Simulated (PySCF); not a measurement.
# C6N6Ni (-2): ligand-field states, part 2 of 3

PySCF 2.14.0. Atoms count from 0. Earlier steps stand in the parts before.

## Step 5: Ligand-field states: state-averaged CASSCF (bond length × 0.98) in water

The job: settings as JSON, then the geometry in Å.

```
{"job": {"kind": "lf", "basis": {"metal": "x2c-TZVPall", "ligand": "x2c-SVPall"}, "nevpt": true, "solvent": "water", "reuse": true}, "charge": -2, "metal": "Ni", "open_shell": "d6"}
Ni     0.000000     0.000000     0.000000
C      0.000000     0.000000     1.842400
N      0.000000     0.000000     3.007400
C      0.000000     0.000000    -1.842400
N      0.000000     0.000000    -3.007400
C      1.842400     0.000000     0.000000
N      3.007400     0.000000     0.000000
C     -1.842400     0.000000     0.000000
N     -3.007400     0.000000     0.000000
C      0.000000     1.842400     0.000000
N      0.000000     3.007400     0.000000
C     -0.000000    -1.842400     0.000000
N     -0.000000    -3.007400     0.000000
```

Level: state-averaged CASSCF of the metal d shell, SC-NEVPT2 on the averaged canonical orbitals, state-interaction spin-orbit coupling.

Output:

```text
basis functions 216, electrons 108, active (6e, 5o)
start from the orbitals of the previous structure
stage 1: DIIS on the effective Fock matrix, level shift 0.30
cycle   1  E = -2065.2118908568  dE = -2.065e+03  max|g| = 6.017e+00
cycle   2  E = -2071.2898379065  dE = -6.078e+00  max|g| = 4.717e-01
cycle   3  E = -2071.5330464378  dE = -2.432e-01  max|g| = 1.904e-01
cycle   4  E = -2072.3321837180  dE = -7.991e-01  max|g| = 1.802e-01
cycle   5  E = -2072.3916527581  dE = -5.947e-02  max|g| = 1.492e-01
cycle   6  E = -2072.3703135861  dE =  2.134e-02  max|g| = 1.810e-01
cycle   7  E = -2072.3796878193  dE = -9.374e-03  max|g| = 1.615e-01
cycle   8  E = -2072.4039632900  dE = -2.428e-02  max|g| = 7.705e-02
cycle   9  E = -2072.4165788710  dE = -1.262e-02  max|g| = 5.551e-02
cycle  10  E = -2072.4264573204  dE = -9.878e-03  max|g| = 2.665e-02
cycle  11  E = -2072.2524924120  dE =  1.740e-01  max|g| = 1.771e-01
cycle  12  E = -2071.8070884051  dE =  4.454e-01  max|g| = 5.724e-01
cycle  13  E = -2071.6583357041  dE =  1.488e-01  max|g| = 6.981e-01
cycle  14  E = -2071.5753592783  dE =  8.298e-02  max|g| = 7.637e-01
cycle  15  E = -2071.5023379967  dE =  7.302e-02  max|g| = 8.188e-01
stage 2: quasi-Newton rotations from the point of smallest gradient
cycle  17  E = -2072.4311919440  dE = -4.735e-03  max|g| = 2.066e-02
cycle  19  E = -2072.4321919662  dE = -1.000e-03  max|g| = 1.247e-02
cycle  20  E = -2072.4326260307  dE = -4.341e-04  max|g| = 8.675e-03
cycle  21  E = -2072.4326875809  dE = -6.155e-05  max|g| = 1.819e-03
cycle  22  E = -2072.4326928498  dE = -5.269e-06  max|g| = 9.035e-04
cycle  23  E = -2072.4326952484  dE = -2.399e-06  max|g| = 1.416e-04
cycle  24  E = -2072.4326952951  dE = -4.664e-08  max|g| = 3.613e-05
cycle  25  E = -2072.4326953002  dE = -5.122e-09  max|g| = 6.722e-06
converged average energy = -2072.4326953002

 mult deg   label        CASSCF/cm-1   NEVPT2/cm-1
   1   1   1A1g                0.0           0.0
   3   3   3T1g             3884.4       91908.7
   1   3   1T1g             9428.6       96944.4
   3   3   3T2g             9233.6       98278.0
   1   3   1T2g            18844.2      108468.3
   5   3   5T2g            15992.9      149048.4
   3   3   3T1g            29935.9      158847.6
   3   3   3T2g            30454.4      160253.1
   3   3   3T2g            35973.6      162711.1
   1   3   1T2g            38129.0      165647.8
   3   3   3T1g            38177.6      169231.6
   3   2   3Eg             38715.6      169800.5
   1   2   1Eg             41935.0      170739.8
   3   3   3T1g            49344.1      172157.2
   1   1   1A1g            43854.3      172817.8
   1   3   1T2g            47198.8      173440.0
   1   1   1A2g            49161.7      176359.9
   1   3   1T1g            48551.1      176419.6
   1   2   1Eg             60417.7      184394.2
   1   3   1T2g            62189.8      185768.9
   3   1   3A2g            58249.2      187523.4
   1   2   1Eg             74325.0      200319.9
   1   1   1A1g           189767.7      200842.1
   5   2   5Eg             58152.0      204048.2
   1   1   1A1g            81817.8      207190.2
   3   2   3Eg             72706.8      212552.4
   3   3   3T1g            82240.6      224372.9
   3   3   3T2g            83188.6      224982.7
   3   1   3A1g            83627.2      225077.7
   3   2   3Eg             85737.7      225672.0
   3   1   3A2g            89964.5      226963.5
   1   3   1T2g            89336.3      228416.3
   1   1   1A2g            89247.0      228439.4
   1   2   1Eg             98362.2      228859.2
   1   1   1A1g           101411.2      229275.1
   1   3   1T1g            92160.7      229945.1
   3   3   3T2g           103175.0      235999.7
   3   3   3T1g           104336.0      237198.3
   1   3   1T1g           109811.5      239706.9
   1   3   1T2g           112080.1      241709.9
   3   3   3T1g           148192.9      246139.5
   1   3   1T2g           165668.3      248157.6
   1   2   1Eg            163669.3      251713.3

spin-orbit levels / cm-1
      0.00  x1  1A1g 1.00
  91646.38  x2  3T1g 0.99
  91663.72  x3  3T1g 1.00
  92107.74  x3  3T1g 0.99
  92353.56  x1  3T1g 1.00
  96751.60  x3  1T1g 0.86 3T2g 0.13
  98090.57  x2  3T2g 0.99
  98272.55  x3  3T2g 0.86 1T1g 0.14
  98525.40  x3  3T2g 1.00
  98744.23  x1  3T2g 1.00
 108479.54  x3  1T2g 1.00
 148562.98  x3  5T2g 1.00
 148896.85  x2  5T2g 1.00
 148897.36  x3  5T2g 1.00
 149372.97  x1  5T2g 1.00
 149374.00  x3  5T2g 1.00
 149374.83  x3  5T2g 1.00
 158715.55  x2  3T1g 0.95 3T2g 0.04
 158792.23  x3  3T1g 0.98
 158859.54  x3  3T1g 0.98
 158903.27  x1  3T1g 1.00
 160164.44  x1  3T2g 0.99
 160209.94  x3  3T2g 0.98
 160311.44  x3  3T2g 0.98
 160348.58  x2  3T2g 0.95 3T1g 0.04
 162699.81  x3  3T2g 0.99
```

Wall time 27 s (1 thread of Arm Neoverse V2, shared host); peak memory 0.62 GiB.

Warnings kept with the result: an active orbital is not mainly the metal shell.

An active orbital is only 62 % metal, under the run's own bar for a metal shell, so levels, ζ, ground spin and magnetism of this run may not be those of the metal's shell and are not read here.

## Step 6: Ligand-field states: state-averaged CASSCF (bond length × 1.02) in water

The job: settings as JSON, then the geometry in Å.

```
{"job": {"kind": "lf", "basis": {"metal": "x2c-TZVPall", "ligand": "x2c-SVPall"}, "nevpt": true, "solvent": "water", "reuse": true}, "charge": -2, "metal": "Ni", "open_shell": "d6"}
Ni     0.000000     0.000000     0.000000
C      0.000000     0.000000     1.917600
N      0.000000     0.000000     3.082600
C      0.000000     0.000000    -1.917600
N      0.000000     0.000000    -3.082600
C      1.917600     0.000000     0.000000
N      3.082600     0.000000     0.000000
C     -1.917600     0.000000     0.000000
N     -3.082600     0.000000     0.000000
C      0.000000     1.917600     0.000000
N      0.000000     3.082600     0.000000
C     -0.000000    -1.917600     0.000000
N     -0.000000    -3.082600     0.000000
```

Level: state-averaged CASSCF of the metal d shell, SC-NEVPT2 on the averaged canonical orbitals, state-interaction spin-orbit coupling.

Output:

```text
basis functions 216, electrons 108, active (6e, 5o)
start from the orbitals of the previous structure
stage 1: DIIS on the effective Fock matrix, level shift 0.30
cycle   1  E = -2063.8631424472  dE = -2.064e+03  max|g| = 6.468e+00
cycle   2  E = -2071.4187736137  dE = -7.556e+00  max|g| = 5.387e-01
cycle   3  E = -2071.7987136944  dE = -3.799e-01  max|g| = 1.457e-01
cycle   4  E = -2071.6265557490  dE =  1.722e-01  max|g| = 3.010e-01
cycle   5  E = -2071.7984478909  dE = -1.719e-01  max|g| = 2.365e-01
cycle   6  E = -2071.7121638093  dE =  8.628e-02  max|g| = 2.322e-01
cycle   7  E = -2071.8585345429  dE = -1.464e-01  max|g| = 7.889e-02
cycle   8  E = -2071.7269719274  dE =  1.316e-01  max|g| = 2.307e-01
cycle   9  E = -2071.8564808590  dE = -1.295e-01  max|g| = 8.520e-02
cycle  10  E = -2071.7617759853  dE =  9.470e-02  max|g| = 1.861e-01
cycle  11  E = -2071.8457993426  dE = -8.402e-02  max|g| = 9.277e-02
cycle  12  E = -2071.7681769431  dE =  7.762e-02  max|g| = 1.737e-01
cycle  13  E = -2071.8162963245  dE = -4.812e-02  max|g| = 1.504e-01
cycle  14  E = -2071.6433062553  dE =  1.730e-01  max|g| = 3.099e-01
cycle  15  E = -2071.4416514658  dE =  2.017e-01  max|g| = 5.037e-01
stage 2: quasi-Newton rotations from the point of smallest gradient
cycle  17  E = -2071.9600774575  dE = -1.015e-01  max|g| = 9.771e-02
cycle  18  E = -2071.9865565189  dE = -2.648e-02  max|g| = 3.368e-01
cycle  20  E = -2072.1929275035  dE = -2.064e-01  max|g| = 2.769e-01
cycle  21  E = -2072.3611374289  dE = -1.682e-01  max|g| = 2.372e-01
cycle  23  E = -2072.4568809843  dE = -9.574e-02  max|g| = 1.719e-01
cycle  24  E = -2072.4799880627  dE = -2.311e-02  max|g| = 1.092e-01
cycle  26  E = -2072.5028222835  dE = -2.283e-02  max|g| = 5.242e-02
cycle  27  E = -2072.5033957663  dE = -5.735e-04  max|g| = 7.036e-02
cycle  28  E = -2072.5074524303  dE = -4.057e-03  max|g| = 1.756e-02
cycle  29  E = -2072.5076724178  dE = -2.200e-04  max|g| = 1.233e-02
cycle  30  E = -2072.5079927460  dE = -3.203e-04  max|g| = 1.173e-03
cycle  31  E = -2072.5079972131  dE = -4.467e-06  max|g| = 4.047e-04
cycle  32  E = -2072.5079982053  dE = -9.922e-07  max|g| = 4.532e-05
cycle  33  E = -2072.5079982093  dE = -3.992e-09  max|g| = 1.674e-05
cycle  34  E = -2072.5079982096  dE = -3.502e-10  max|g| = 1.859e-06
converged average energy = -2072.5079982096

 mult deg   label        CASSCF/cm-1   NEVPT2/cm-1
   1   1   1A1g                0.0           0.0
   1   1   1A1g          -164331.2      691218.0
   3   3   3T1g          -173004.0      788787.4
   1   3   1T1g          -167259.9      793524.8
   3   3   3T2g          -168373.1      798207.5
   1   3   1T2g          -159190.8      811031.4
   5   3   5T2g          -169721.5      843703.5
   3   3   3T1g          -155785.8      853221.5
   3   3   3T2g          -155094.4      853988.6
   3   3   3T2g          -149207.7      855056.2
   1   3   1T2g          -146613.1      856332.9
   3   3   3T1g          -147023.6      864447.8
   3   2   3Eg           -146422.5      865086.4
   1   2   1Eg           -143135.5      865805.6
   3   3   3T1g          -136457.6      866449.1
   1   3   1T2g          -137722.7      867196.7
   1   1   1A1g          -141139.4      867993.7
   1   1   1A2g          -136157.1      871534.7
   1   3   1T1g          -136755.6      871537.5
   1   3   1T2g           -25041.3      873497.6
   1   2   1Eg           -124577.9      879800.1
   1   3   1T2g          -123421.1      880876.9
   3   1   3A2g          -126913.4      883933.7
   3   3   3T1g           -43333.5      886867.4
   1   2   1Eg            -27258.0      888042.5
   5   2   5Eg           -133128.8      893625.1
   1   2   1Eg           -112289.7      896449.8
   3   2   3Eg           -118504.4      901091.5
   1   1   1A1g          -105346.0      902695.3
   3   3   3T1g          -107954.4      914866.8
   3   1   3A1g          -106662.7      915468.4
   3   3   3T2g          -106998.1      915487.9
   3   2   3Eg           -104532.3      915862.9
   3   1   3A2g           -99252.1      917199.3
   1   1   1A1g           -86043.5      918235.1
   1   3   1T2g          -100731.1      918385.0
   1   1   1A2g          -100903.1      918457.4
   1   2   1Eg            -89940.6      918483.5
   1   3   1T1g           -97905.4      919832.0
   3   3   3T2g           -86497.1      926429.1
   3   3   3T1g           -85291.6      927716.7
   1   3   1T1g           -79870.2      929665.6
   1   3   1T2g           -77460.3      931573.4

spin-orbit levels / cm-1
      0.00  x1  1A1g 1.00
 691204.12  x1  1A1g 1.00
 788496.35  x2  3T1g 1.00
 788507.22  x3  3T1g 1.00
 789002.97  x3  3T1g 1.00
 789267.51  x1  3T1g 1.00
 793447.01  x3  1T1g 0.98
 797980.02  x2  3T2g 1.00
 798039.64  x3  3T2g 0.98
 798443.41  x3  3T2g 1.00
 798676.17  x1  3T2g 1.00
 811022.31  x3  1T2g 1.00
 843192.66  x3  5T2g 1.00
 843534.05  x2  5T2g 1.00
 843534.78  x3  5T2g 1.00
 844018.51  x1  5T2g 1.00
 844019.99  x3  5T2g 1.00
 844021.16  x3  5T2g 1.00
 853003.20  x2  3T1g 0.85 3T2g 0.14
 853138.44  x3  3T1g 0.94 3T2g 0.05
 853169.21  x3  3T1g 0.93 3T2g 0.07
 853232.28  x1  3T1g 1.00
 853956.62  x1  3T2g 0.94 3T2g 0.06
 853988.53  x3  3T2g 0.92 3T1g 0.05
 854006.71  x3  3T2g 0.92 3T1g 0.07
 854092.62  x2  3T2g 0.85 3T1g 0.14
 854928.69  x3  3T2g 0.94 1T2g 0.05
```

It took 34 s on 1 thread of Arm Neoverse V2, shared host; peak memory 0.66 GiB.

Warnings kept with the result: an active orbital is not mainly the metal shell.

An active orbital is only 60 % metal, under the run's own bar for a metal shell, so levels, ζ, ground spin and magnetism of this run may not be those of the metal's shell and are not read here.

## Step 7: Ligand-field states: state-averaged CASSCF (bond length × 1.05) in water

The job: settings as JSON, then the geometry in Å.

```
{"job": {"kind": "lf", "basis": {"metal": "x2c-TZVPall", "ligand": "x2c-SVPall"}, "nevpt": true, "solvent": "water", "reuse": true}, "charge": -2, "metal": "Ni", "open_shell": "d6"}
Ni     0.000000     0.000000     0.000000
C      0.000000     0.000000     1.974000
N      0.000000     0.000000     3.139000
C      0.000000     0.000000    -1.974000
N      0.000000     0.000000    -3.139000
C      1.974000     0.000000     0.000000
N      3.139000     0.000000     0.000000
C     -1.974000     0.000000     0.000000
N     -3.139000     0.000000     0.000000
C      0.000000     1.974000     0.000000
N      0.000000     3.139000     0.000000
C     -0.000000    -1.974000     0.000000
N     -0.000000    -3.139000     0.000000
```

Level: state-averaged CASSCF of the metal d shell, SC-NEVPT2 on the averaged canonical orbitals, state-interaction spin-orbit coupling.

Output:

```text
basis functions 216, electrons 108, active (6e, 5o)
start from the orbitals of the previous structure
stage 1: DIIS on the effective Fock matrix, level shift 0.30
cycle   1  E = -2068.2230781191  dE = -2.068e+03  max|g| = 3.996e+00
cycle   2  E = -2071.7576259609  dE = -3.535e+00  max|g| = 3.686e-01
cycle   3  E = -2071.9421637143  dE = -1.845e-01  max|g| = 1.091e-01
cycle   4  E = -2071.9268037469  dE =  1.536e-02  max|g| = 3.422e-01
cycle   5  E = -2070.4553187548  dE =  1.471e+00  max|g| = 1.112e+00
cycle   6  E = -2069.1394187460  dE =  1.316e+00  max|g| = 1.662e+00
cycle   7  E = -2069.2531372764  dE = -1.137e-01  max|g| = 1.696e+00
cycle   8  E = -2069.7624203979  dE = -5.093e-01  max|g| = 1.468e+00
cycle   9  E = -2070.0726796342  dE = -3.103e-01  max|g| = 1.428e+00
cycle  10  E = -2070.2366196349  dE = -1.639e-01  max|g| = 1.372e+00
cycle  11  E = -2070.3297770945  dE = -9.316e-02  max|g| = 1.297e+00
cycle  12  E = -2070.4194614732  dE = -8.968e-02  max|g| = 1.412e+00
cycle  13  E = -2070.7345099170  dE = -3.150e-01  max|g| = 1.299e+00
cycle  14  E = -2071.2957868312  dE = -5.613e-01  max|g| = 1.022e+00
cycle  15  E = -2072.4589020623  dE = -1.163e+00  max|g| = 2.994e-01
stage 2: quasi-Newton rotations from the point of smallest gradient
cycle  17  E = -2072.0014164222  dE = -5.925e-02  max|g| = 1.043e-01
cycle  18  E = -2072.0515282672  dE = -5.011e-02  max|g| = 1.164e-01
cycle  19  E = -2072.1104670416  dE = -5.894e-02  max|g| = 1.788e-01
cycle  21  E = -2072.2763615613  dE = -1.659e-01  max|g| = 2.206e-01
cycle  22  E = -2072.3944636342  dE = -1.181e-01  max|g| = 1.566e-01
cycle  24  E = -2072.4946858020  dE = -1.002e-01  max|g| = 1.002e-01
cycle  25  E = -2072.5125740375  dE = -1.789e-02  max|g| = 1.483e-01
cycle  28  E = -2072.5369266973  dE = -2.435e-02  max|g| = 6.221e-02
cycle  29  E = -2072.5410233913  dE = -4.097e-03  max|g| = 1.025e-02
cycle  30  E = -2072.5411881031  dE = -1.647e-04  max|g| = 5.490e-03
cycle  31  E = -2072.5412523369  dE = -6.423e-05  max|g| = 2.231e-03
cycle  32  E = -2072.5412559751  dE = -3.638e-06  max|g| = 3.416e-04
cycle  33  E = -2072.5412562983  dE = -3.233e-07  max|g| = 9.694e-05
cycle  34  E = -2072.5412563489  dE = -5.060e-08  max|g| = 2.635e-05
cycle  35  E = -2072.5412563506  dE = -1.629e-09  max|g| = 9.069e-06
converged average energy = -2072.5412563506

 mult deg   label        CASSCF/cm-1   NEVPT2/cm-1
   1   2   1Eg                 0.0           0.0
   1   1   1A1g          -119244.7      154726.9
   3   3   3T1g          -137322.4      258027.8
   1   3   1T1g          -131433.7      261984.1
   3   3   3T2g          -133781.3      273882.1
   1   3   1T2g          -125465.0      290975.0
   5   3   5T2g          -140153.0      311871.2
   1   3   1T2g          -115842.1      316205.1
   3   3   3T2g          -118992.6      317885.7
   3   3   3T2g          -125447.0      320087.8
   3   3   3T1g          -126297.9      320836.1
   1   3   1T2g          -107600.0      332506.0
   3   3   3T1g          -117257.0      332797.5
   3   2   3Eg           -116620.2      333517.2
   3   3   3T1g          -107153.0      333766.2
   1   2   1Eg           -113233.3      334088.2
   1   1   1A1g          -111209.2      336299.8
   1   3   1T1g          -107110.1      339707.6
   1   1   1A2g          -106532.6      339796.5
   1   2   1Eg            -94784.5      348147.0
   1   3   1T2g           -94069.8      348891.9
   3   1   3A2g           -97285.8      353022.7
   5   2   5Eg           -106966.6      358401.1
   3   2   3Eg            -92496.1      364754.0
   1   2   1Eg            -83792.6      364801.1
   1   1   1A1g           -77203.1      369364.0
   3   3   3T1g           -81151.8      380151.4
   3   1   3A1g           -79954.9      380626.1
   3   3   3T2g           -80203.9      380748.4
   3   2   3Eg            -77845.3      380841.6
   3   1   3A2g           -71790.6      382225.3
   1   1   1A1g           -57297.6      382228.8
   1   3   1T2g           -73935.5      383109.9
   1   1   1A2g           -74172.7      383220.0
   1   2   1Eg            -61950.5      383292.9
   1   3   1T1g           -71158.6      384444.1
   3   3   3T2g           -59475.9      391349.6
   3   3   3T1g           -58249.2      392690.3
   1   3   1T1g           -52951.3      394130.1
   1   3   1T2g           -50392.8      395887.8
   1   1   1A1g            27836.2      690809.2
   3   3   3T1g           -16433.6      887502.0
   1   3   1T2g             2254.6     1510278.1

spin-orbit levels / cm-1
      0.00  x2  1Eg 1.00
 154716.07  x1  1A1g 1.00
 257715.98  x2  3T1g 1.00
 257721.44  x3  3T1g 1.00
 258284.62  x3  3T1g 1.00
 258576.71  x1  3T1g 1.00
 261948.42  x3  1T1g 0.99
 273668.77  x2  3T2g 1.00
 273695.52  x3  3T2g 1.00
 274082.73  x3  3T2g 1.00
 274292.94  x1  3T2g 1.00
 290961.46  x3  1T2g 1.00
 311357.22  x3  5T2g 1.00
 311702.86  x2  5T2g 1.00
 311703.85  x3  5T2g 1.00
 312189.71  x1  5T2g 1.00
 312191.74  x3  5T2g 1.00
 312193.35  x3  5T2g 1.00
 316057.28  x3  1T2g 0.93 3T2g 0.06
 317629.14  x1  3T2g 0.99
 317861.11  x3  3T2g 0.93 1T2g 0.06
 317960.61  x2  3T2g 0.99
 317984.77  x3  3T2g 1.00
 319803.36  x2  3T2g 0.85 3T1g 0.14
 319922.50  x3  3T2g 0.93 3T1g 0.06
 320120.08  x3  3T2g 0.89 3T1g 0.10
```

Wall time 35 s (1 thread of Arm Neoverse V2, shared host); peak memory 0.65 GiB.

Warnings kept with the result: an active orbital is not mainly the metal shell.

An active orbital is only 59 % metal, under the run's own bar for a metal shell, so levels, ζ, ground spin and magnetism of this run may not be those of the metal's shell and are not read here.

[end of part 2 of 3]
